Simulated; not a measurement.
# Ac: a line through an energy map, part 2 of 2

How does the energy of Ac (Fm-3m, No. 225; 1 atom in the cell) vary with normal strain along x, at normal strain along y = 3.75 %?

DFT PBE, scalar-relativistic, plane waves, PAW. Earlier steps stand in the parts before.

**5. Point (−7.50 %, 3.75 %)**

Input file input.yaml:

```yaml
crystal:
  lattice:
    - [0.0, 2.9399533993, 2.8336900234]
    - [2.6211632716, 0.0, 2.8336900234]
    - [2.6211632716, 2.9399533993, 0.0]
  atoms:
    - { symbol: Ac, position: [0.0, 0.0, 0.0] }
basis:
  ecutwfc: 600
  ecutrho_ratio: 5
kpoints:
  mp_grid: { grid: [14, 14, 14] }
hamiltonian:
  xc: pbe
scf:
  occupations: { method: gaussian, width: 0.15 }
output:
  forces: true
  stress: true
  eigenvalues: true
```

Command:

```
$ dft run input.yaml --threads 2 --pin off --max-ram 5120MiB --backend cpu --events-out ev --progress --plain --runs-dir out
```

Standard output:

```text
Warning: RAYON_NUM_THREADS=2 ignored (pool sized by the plan → 2); use --threads N
Engine: dft, aarch64-unknown-linux-gnu
Pseudopotentials: kind: paw
Pseudopotential: Ac, paw, valence charge 21, recommended cutoff 590 eV (normal), Ac.paw
Functional definition: PBE
  parameter kappa = 0.804
  parameter beta = 0.06672455060314922
  exchange = pbe_x(kappa = kappa, mu = beta*pi^2/3)
  correlation = pbe_c(beta = beta)
Crystal: 1 atoms, lattice volume = 43.673 Å³
Basis set: ecut = 600 eV, 1463 PW (Γ), exchange–correlation on 80×72×72 points (8 copies of the dense FFT grid, shifted against one another)
Bands: 15, of which v1, the nominal top of the filled ones, is band 11 counted from 1 (10 counted from 0)
Symmetry: 8 space group operations
Space group: Fmmm (ITA 69), of the structure as read, at distance tolerance 3.5e-5 Å
k-points: 428 of 2744
Non-local potential: Ac, projectors of the file, l = 0: 3, l = 1: 3, l = 2: 3, l = 3: 3
PAW form: soft (Blöchl's): semilocal exchange-correlation on the pseudo side does not see the compensation charge
PAW one-centre angular grid: Ac, 590 points (default); XC on 64 Gauss nodes
Initial density: superposition of atomic densities (chi_scale 0.1, normalization cell)
Initial wavefunctions: pseudopotential atomic-orbital guess
Functional: x = pbe(κ = 0.804, μ = 0.2195149727645171), c = pbe(β = 0.06672455060314922)
SCF iter   1: F=—  HF=-16034.588764 eV  |F-HF|=—  |Δ(HF+E_count)|=         —  Δρ=8.86e-3  dr2=5.50e-2  ethr=3.10e-3  ⟨swp⟩=7.9  Hψ=42810  notcnv=0
preconditioner: auto → Kerker (q_TF=auto, 2.415 Å⁻¹)  [metal: Δε(μ)=0.007 eV  Ē_g=12.993 eV  σ=0.150 eV  W_gap=0.03  n_scr=14 (ndim 8)  ℏωp=16.9 eV  f_vac=0.000  D(μ)=1.90/eV (n_scr^D=14)]
SCF iter   2: F=—  HF=-16034.576912 eV  |F-HF|=—  |Δ(HF+E_count)|=   1.19e-2  Δρ=5.66e-3  dr2=2.40e-2  ethr=2.62e-4  ⟨swp⟩=1.7  Hψ=10377  notcnv=0  defer=18
SCF iter   3: F=—  HF=-16034.568788 eV  |F-HF|=—  |Δ(HF+E_count)|=   8.12e-3  Δρ=1.16e-3  dr2=5.04e-4  ethr=1.14e-4  ⟨swp⟩=2.0  Hψ=10373  notcnv=0  defer=18
SCF iter   4: F=—  HF=-16034.568798 eV  |F-HF|=—  |Δ(HF+E_count)|=   9.72e-6  Δρ=2.48e-4  dr2=1.80e-5  ethr=2.40e-6  ⟨swp⟩=2.1  Hψ=10652  notcnv=0  defer=18
SCF iter   5: F=—  HF=-16034.568801 eV  |F-HF|=—  |Δ(HF+E_count)|=   2.71e-6  Δρ=3.44e-5  dr2=3.67e-7  ethr=8.55e-8  ⟨swp⟩=2.2  Hψ=8265  notcnv=0  defer=21
SCF iter   6: F=-16034.568801 eV  HF=-16034.568801 eV  |F-HF|=3.40e-9  |Δ(HF+E_count)|=   3.88e-8  Δρ=6.99e-6  dr2=2.30e-8  ethr=4.76e-10  ⟨swp⟩=9.2  Hψ=38940  notcnv=0
SCF 1 converged in 6 iterations: F = -16034.568801 eV  dr2 = 2.30e-8
SCF converged after 6 iterations
Free energy (F): -16034.568801 eV
Harris-Foulkes:  -16034.568801 eV  (|F-HF|=3.40e-9)
Internal energy: -16034.547321 eV  (E = F + TS)
E sigma→0 (E₀):  -16034.558061 eV
Entropy (-TS):   -0.021480 eV (-21.480 meV/atom)
Fermi energy:    13.075005 eV
--- Per-component energies (eV) ---
  E_band       = -637.849738
  E_kinetic    = 395.659540
  E_local      = -3372.071939  (includes V_loc(G=0)·N_el)
  E_nonlocal   = 630.753744
  E_hartree    = 1183.296754
  E_xc         = -617.345438
  E_vxc        = -221.787993  (∫ρ·V_xc dr)
  E_paw        = -11651.022586  (= ΣΔE_a)
  E_vpaw       = -436.997063  (= ΣTr[D̂ρ^β])
  E_aug_tail   = 0.000631  (compensation charges beyond the density's cutoff)
  E_ewald      = -2603.818028
  E_smearing   = -0.021480  (= −TS)
  E_closure    = -0.000000  (closes the sum)
  Σ components = -16034.568801   (vs F -16034.568801, Δ=0.00e0)
--- Forces (eV/Å), atoms counted from 1 ---
  atom   1  Ac     0.00000000     0.00000000     0.00000000
  max |Σ_I F_I| component: 0.00e0 eV/Å
--- Stress (GPa, compression-positive) ---
        2.298782       0.000000       0.000000
        0.000000       0.020847       0.000000
        0.000000       0.000000       1.023541
  P = ⅓ Tr σ = 1.1144 GPa (11.144 kbar)
--- Band table (eV; the first three rows and the last of 428) ---
  k-point 0: bands = ["-61.6142", "-61.6124", "-61.6113", "-61.6084", "-61.6057", "-22.4386", "-1.5307", "-1.5011", "-1.4962", "8.8601", "14.2660", "14.6260", "15.2392", "15.7393", "16.4240"]
  k-point 1: bands = ["-61.6142", "-61.6123", "-61.6113", "-61.6084", "-61.6057", "-22.4335", "-1.5950", "-1.5326", "-1.5039", "9.0269", "14.1993", "14.5509", "15.1012", "16.1035", "16.1898"]
  k-point 2: bands = ["-61.6142", "-61.6123", "-61.6113", "-61.6083", "-61.6057", "-22.4190", "-1.8195", "-1.5739", "-1.5177", "9.4789", "13.8903", "14.5332", "15.1644", "15.9033", "16.3521"]
  k-point 427: bands = ["-61.6142", "-61.6116", "-61.6112", "-61.6085", "-61.6055", "-22.3005", "-2.8589", "-2.1157", "-1.8615", "10.9595", "11.8490", "16.1323", "16.7950", "17.5053", "17.7185"]
```

Run time: 10 s. Hardware: 2 threads of Arm Neoverse V2, shared host; peak memory 0.7 GiB.

On the map this point reads 24 meV/atom.

**6. The run at (0.00 %, 3.75 %)**

Edit input.yaml of step 5 so:

```diff
@@ -3,4 +3,4 @@
     - [0.0, 2.9399533993, 2.8336900234]
-    - [2.6211632716, 0.0, 2.8336900234]
-    - [2.6211632716, 2.9399533993, 0.0]
+    - [2.8336900234, 0.0, 2.8336900234]
+    - [2.8336900234, 2.9399533993, 0.0]
   atoms:
```

Command:

```
$ dft run input.yaml --threads 2 --pin off --max-ram 5120MiB --backend cpu --events-out ev --progress --plain --runs-dir out
```

Standard output:

```text
Warning: RAYON_NUM_THREADS=2 ignored (pool sized by the plan → 2); use --threads N
[... 8 set-up lines as earlier in the session ...]
Crystal: 1 atoms, lattice volume = 47.214 Å³
Basis set: ecut = 600 eV, 1551 PW (Γ), exchange–correlation on 80×72×80 points (8 copies of the dense FFT grid, shifted against one another)
Bands: 15, of which v1, the nominal top of the filled ones, is band 11 counted from 1 (10 counted from 0)
Symmetry: 16 space group operations
Space group: I4/mmm (ITA 139), of the structure as read, at distance tolerance 3.6e-5 Å
k-points: 244 of 2744
[... 6 set-up lines as earlier in the session ...]
SCF iter   1: F=—  HF=-16034.600842 eV  |F-HF|=—  |Δ(HF+E_count)|=         —  Δρ=7.75e-3  dr2=4.77e-2  ethr=3.10e-3  ⟨swp⟩=8.0  Hψ=24496  notcnv=0
preconditioner: auto → Kerker (q_TF=auto, 2.384 Å⁻¹)  [metal: Δε(μ)=0.004 eV  Ē_g=12.925 eV  σ=0.150 eV  W_gap=0.01  n_scr=14 (ndim 8)  ℏωp=16.2 eV  f_vac=0.000  D(μ)=1.89/eV (n_scr^D=14)]
SCF iter   2: F=—  HF=-16034.592313 eV  |F-HF|=—  |Δ(HF+E_count)|=   8.53e-3  Δρ=5.04e-3  dr2=2.16e-2  ethr=2.27e-4  ⟨swp⟩=1.3  Hψ=5714  notcnv=0  defer=4
SCF iter   3: F=—  HF=-16034.586350 eV  |F-HF|=—  |Δ(HF+E_count)|=   5.96e-3  Δρ=1.06e-3  dr2=4.84e-4  ethr=1.03e-4  ⟨swp⟩=2.0  Hψ=5841  notcnv=0  defer=4
SCF iter   4: F=—  HF=-16034.586364 eV  |F-HF|=—  |Δ(HF+E_count)|=   1.39e-5  Δρ=2.17e-4  dr2=1.56e-5  ethr=2.31e-6  ⟨swp⟩=2.0  Hψ=6109  notcnv=0  defer=4
SCF iter   5: F=—  HF=-16034.586372 eV  |F-HF|=—  |Δ(HF+E_count)|=   7.60e-6  Δρ=2.64e-5  dr2=2.81e-7  ethr=7.41e-8  ⟨swp⟩=2.2  Hψ=4771  notcnv=0  defer=7
SCF iter   6: F=-16034.586372 eV  HF=-16034.586372 eV  |F-HF|=2.79e-9  |Δ(HF+E_count)|=   2.74e-8  Δρ=7.01e-6  dr2=3.56e-8  ethr=4.76e-10  ⟨swp⟩=9.0  Hψ=22310  notcnv=0
SCF 1 converged in 6 iterations: F = -16034.586372 eV  dr2 = 3.56e-8
SCF converged after 6 iterations
Free energy (F): -16034.586372 eV
Harris-Foulkes:  -16034.586372 eV  (|F-HF|=2.79e-9)
Internal energy: -16034.564951 eV  (E = F + TS)
E sigma→0 (E₀):  -16034.575661 eV
Entropy (-TS):   -0.021420 eV (-21.420 meV/atom)
Fermi energy:    11.970930 eV
--- Per-component energies (eV) ---
  E_band       = -663.630518
  E_kinetic    = 394.337382
  E_local      = -3478.334599  (includes V_loc(G=0)·N_el)
  E_nonlocal   = 630.490259
  E_hartree    = 1223.855013
  E_xc         = -616.748965
  E_vxc        = -220.959076  (∫ρ·V_xc dr)
  E_paw        = -11650.911636  (= ΣΔE_a)
  E_vpaw       = -436.875681  (= ΣTr[D̂ρ^β])
  E_aug_tail   = 0.000663  (compensation charges beyond the density's cutoff)
  E_ewald      = -2537.253069
  E_smearing   = -0.021420  (= −TS)
  E_closure    = 0.000000  (closes the sum)
  Σ components = -16034.586372   (vs F -16034.586372, Δ=0.00e0)
--- Forces (eV/Å), atoms counted from 1 ---
  atom   1  Ac    -0.00000000    -0.00000000     0.00000000
  max |Σ_I F_I| component: 2.83e-31 eV/Å
--- Stress (GPa, compression-positive) ---
       -0.578682       0.000000      -0.000000
        0.000000      -1.278330      -0.000000
       -0.000000      -0.000000      -0.578682
  P = ⅓ Tr σ = -0.8119 GPa (-8.119 kbar)
--- Band table (eV; the first three rows and the last of 244) ---
  k-point 0: bands = ["-62.8930", "-62.8928", "-62.8906", "-62.8880", "-62.8880", "-23.6631", "-2.8534", "-2.8401", "-2.8401", "7.8293", "13.2843", "13.5936", "13.5936", "14.6708", "15.5901"]
  k-point 1: bands = ["-62.8930", "-62.8928", "-62.8906", "-62.8880", "-62.8880", "-23.6594", "-2.9097", "-2.8577", "-2.8462", "7.9766", "13.1697", "13.4801", "13.6443", "14.9852", "15.2838"]
  k-point 2: bands = ["-62.8930", "-62.8928", "-62.8905", "-62.8880", "-62.8880", "-23.6493", "-3.0848", "-2.8830", "-2.8631", "8.3821", "12.7955", "13.5330", "13.7654", "14.9751", "15.3124"]
  k-point 243: bands = ["-62.8929", "-62.8928", "-62.8906", "-62.8877", "-62.8877", "-23.5730", "-3.8956", "-3.2039", "-3.2039", "10.0304", "10.8368", "14.6201", "15.9908", "15.9908", "16.5346"]
```

Run time: 7 s. Hardware: 2 threads of Arm Neoverse V2, shared host; peak memory 0.58 GiB.

On the map this point reads 7 meV/atom.

**7. Grid point (3.75 %, 3.75 %)**

Edit input.yaml of step 6 so:

```diff
@@ -3,4 +3,4 @@
     - [0.0, 2.9399533993, 2.8336900234]
-    - [2.8336900234, 0.0, 2.8336900234]
-    - [2.8336900234, 2.9399533993, 0.0]
+    - [2.9399533993, 0.0, 2.8336900234]
+    - [2.9399533993, 2.9399533993, 0.0]
   atoms:
```

Command:

```
$ dft run input.yaml --threads 2 --pin off --max-ram 5120MiB --backend cpu --events-out ev --progress --plain --runs-dir out
```

Standard output:

```text
Warning: RAYON_NUM_THREADS=2 ignored (pool sized by the plan → 2); use --threads N
[... 8 set-up lines as earlier in the session ...]
Crystal: 1 atoms, lattice volume = 48.985 Å³
Basis set: ecut = 600 eV, 1623 PW (Γ), exchange–correlation on 80×80×80 points (8 copies of the dense FFT grid, shifted against one another)
Bands: 15, of which v1, the nominal top of the filled ones, is band 11 counted from 1 (10 counted from 0)
[... 1 set-up line as earlier in the session ...]
Space group: I4/mmm (ITA 139), of the structure as read, at distance tolerance 3.7e-5 Å
k-points: 244 of 2744
[... 6 set-up lines as earlier in the session ...]
SCF iter   1: F=—  HF=-16034.585768 eV  |F-HF|=—  |Δ(HF+E_count)|=         —  Δρ=7.42e-3  dr2=4.66e-2  ethr=3.10e-3  ⟨swp⟩=7.9  Hψ=24449  notcnv=0
preconditioner: auto → Kerker (q_TF=auto, 2.369 Å⁻¹)  [metal: Δε(μ)=0.002 eV  Ē_g=12.921 eV  σ=0.150 eV  W_gap=0.01  n_scr=14 (ndim 8)  ℏωp=15.9 eV  f_vac=0.000  D(μ)=1.87/eV (n_scr^D=14)]
SCF iter   2: F=—  HF=-16034.578413 eV  |F-HF|=—  |Δ(HF+E_count)|=   7.36e-3  Δρ=4.87e-3  dr2=2.16e-2  ethr=2.22e-4  ⟨swp⟩=1.3  Hψ=5702  notcnv=0  defer=1
SCF iter   3: F=—  HF=-16034.573165 eV  |F-HF|=—  |Δ(HF+E_count)|=   5.25e-3  Δρ=1.04e-3  dr2=4.91e-4  ethr=1.03e-4  ⟨swp⟩=2.0  Hψ=5831  notcnv=0  defer=1
SCF iter   4: F=—  HF=-16034.573174 eV  |F-HF|=—  |Δ(HF+E_count)|=   8.44e-6  Δρ=2.08e-4  dr2=1.49e-5  ethr=2.34e-6  ⟨swp⟩=2.0  Hψ=6101  notcnv=0  defer=1
SCF iter   5: F=—  HF=-16034.573177 eV  |F-HF|=—  |Δ(HF+E_count)|=   3.75e-6  Δρ=2.56e-5  dr2=3.06e-7  ethr=7.07e-8  ⟨swp⟩=2.1  Hψ=4674  notcnv=0  defer=5
SCF iter   6: F=-16034.573177 eV  HF=-16034.573177 eV  |F-HF|=4.79e-9  |Δ(HF+E_count)|=   3.39e-8  Δρ=7.38e-6  dr2=4.47e-8  ethr=4.76e-10  ⟨swp⟩=9.2  Hψ=22647  notcnv=0
SCF 1 converged in 6 iterations: F = -16034.573177 eV  dr2 = 4.47e-8
SCF converged after 6 iterations
Free energy (F): -16034.573177 eV
Harris-Foulkes:  -16034.573177 eV  (|F-HF|=4.79e-9)
Internal energy: -16034.551853 eV  (E = F + TS)
E sigma→0 (E₀):  -16034.562515 eV
Entropy (-TS):   -0.021325 eV (-21.325 meV/atom)
Fermi energy:    11.479577 eV
--- Per-component energies (eV) ---
  E_band       = -675.368998
  E_kinetic    = 393.755345
  E_local      = -3527.925370  (includes V_loc(G=0)·N_el)
  E_nonlocal   = 630.375292
  E_hartree    = 1242.916100
  E_xc         = -616.476671
  E_vxc        = -220.582005  (∫ρ·V_xc dr)
  E_paw        = -11650.866011  (= ΣΔE_a)
  E_vpaw       = -436.825665  (= ΣTr[D̂ρ^β])
  E_aug_tail   = 0.000663  (compensation charges beyond the density's cutoff)
  E_ewald      = -2506.331199
  E_smearing   = -0.021325  (= −TS)
  E_closure    = -0.000000  (closes the sum)
  Σ components = -16034.573177   (vs F -16034.573177, Δ=0.00e0)
--- Forces (eV/Å), atoms counted from 1 ---
  atom   1  Ac    -0.00000000     0.00000000    -0.00000000
  max |Σ_I F_I| component: 3.94e-31 eV/Å
--- Stress (GPa, compression-positive) ---
       -1.792447       0.000000       0.000000
        0.000000      -1.792447       0.000000
        0.000000       0.000000      -1.155568
  P = ⅓ Tr σ = -1.5802 GPa (-15.802 kbar)
--- Band table (eV; the first three rows and the last of 244) ---
  k-point 0: bands = ["-63.4771", "-63.4764", "-63.4732", "-63.4732", "-63.4716", "-24.2254", "-3.4512", "-3.4512", "-3.4434", "7.3770", "12.8702", "12.8702", "13.1567", "14.2047", "14.9961"]
  k-point 1: bands = ["-63.4771", "-63.4764", "-63.4732", "-63.4732", "-63.4716", "-24.2223", "-3.5059", "-3.4592", "-3.4514", "7.5163", "12.6873", "12.9161", "13.1340", "14.4958", "14.7295"]
  k-point 2: bands = ["-63.4771", "-63.4764", "-63.4732", "-63.4732", "-63.4716", "-24.2137", "-3.6611", "-3.4816", "-3.4667", "7.9025", "12.3071", "13.0117", "13.2275", "14.4455", "14.6934"]
  k-point 243: bands = ["-63.4770", "-63.4764", "-63.4730", "-63.4730", "-63.4717", "-24.1361", "-4.3852", "-3.8536", "-3.8536", "9.6730", "10.3106", "14.2608", "15.3363", "15.3363", "15.8008"]
```

Run time: 7.2 s. Hardware: 2 threads of Arm Neoverse V2, shared host; peak memory 0.6 GiB.

That is 20 meV/atom from the zero.

**8. Results**

The summary covers parts 1 to 2.

```
normal strain along x (%)  step  energy (meV/atom)  slope (meV/atom per %)  pressure (GPa)
                   −15.00     3                116                   −18.5             4.0
                   −11.25     4                 59                   −12.1             2.4
                    −7.50     5                 24                    −6.8             1.1
                    −3.75     –                  8                    −2.2             0.1
                     0.00     6                  7                     1.7            −0.8
                     3.75     7                 20                     5.3            −1.6
                     7.50     –                 46                     8.6            −2.2
                    11.25     –                 84                    11.5            −2.8
                    15.00     –                132                    14.1            −3.3
```

Energies count from the relaxed crystal. Rows without a step come from runs not printed here or follow by symmetry. Slopes come from the forces (and the stress, where the cell changes), not from differences of energies.

What this shows: The lowest point of the line is at 0.00 %, 7 meV/atom from the zero. Energies and slopes round the minimum, fitted together, put the minimum at −1.669 %, with a curvature of about 1 meV/atom per %². Divided by the reference volume, that is a stiffness of about 37 GPa for this pattern of strain. The highest point computed, at 15.00 %, lies 125 meV/atom above the lowest. This is one cut through a surface in two coordinates; the map's lowest point lies off it. Spin-orbit coupling is left out for Ac.
